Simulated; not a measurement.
The system is TePt.

```
Pt Te
1.0
     0.00000    3.24504    3.24504
     3.24504    0.00000    3.24504
     3.24504    3.24504    0.00000
Pt Te
1 1
Direct
  0.00000 0.00000 0.00000
  0.25000 0.25000 0.25000
```

Measurements of this composition are mostly on another form, of space group No. 166.

| Item | Value |
| --- | --- |
| Program | unnamed code |
| Task | relaxation of cell and atoms |
| Functional | HSE03 |
| Potentials or basis | built-in PAW |
| Cutoff | 420 eV (not typed: the program's choice for these potentials) |
| k mesh | 4 × 4 × 4 |
| Occupations | fermi-dirac, width 0.05 eV |
| Spin | no spin polarisation |

At the start: volume 34.17 Å³/atom.

Q: How do energy, volume and symmetry change on relaxing?

A: It ends after 7 steps and the volume is 26.53 Å³/atom (-22.4 %); space group F-43m (No. 216, to 0.05 Å).

Step by step:
```tsv
step	energy change (eV)	largest force (eV/Å)	volume (Å³)
1	0.0000	0.0000	68.34
2	-0.6032	0.0000	58.83
3	-0.6997	0.0000	50.24
4	-0.7459	0.0000	53.87
5	-0.7496	0.0000	53.16
6	-0.7497	0.0000	53.06
7	-0.7465	0.0000	53.06
```

Final structure:
```
Pt Te
1.0
     0.00000    2.98244    2.98244
     2.98244    0.00000    2.98244
     2.98244    2.98244    0.00000
Pt Te
1 1
Cartesian
  0.0000 0.0000 0.0000
  1.4912 1.4912 1.4912
```

Caveat: the k mesh is coarse (spacing up to 0.42 Å⁻¹), so the values aren't converged, least of all with exact exchange; the volume moved by over 15 %; the plane-wave basis is chosen anew once the cell has moved, so the energies of steps on either side of that aren't comparable; the PAW data sets come from PBE, with cores solved anew for the run's functional, which leaves a small shift of forces and pressure.

Run time: the HSE03 cell relaxation behind this (2 atoms in its input) took 48 s of wall time on one NVIDIA H100 GPU, with 2 threads of AMD EPYC 7R13 (Zen 3). The host was shared, and the program was a development build.
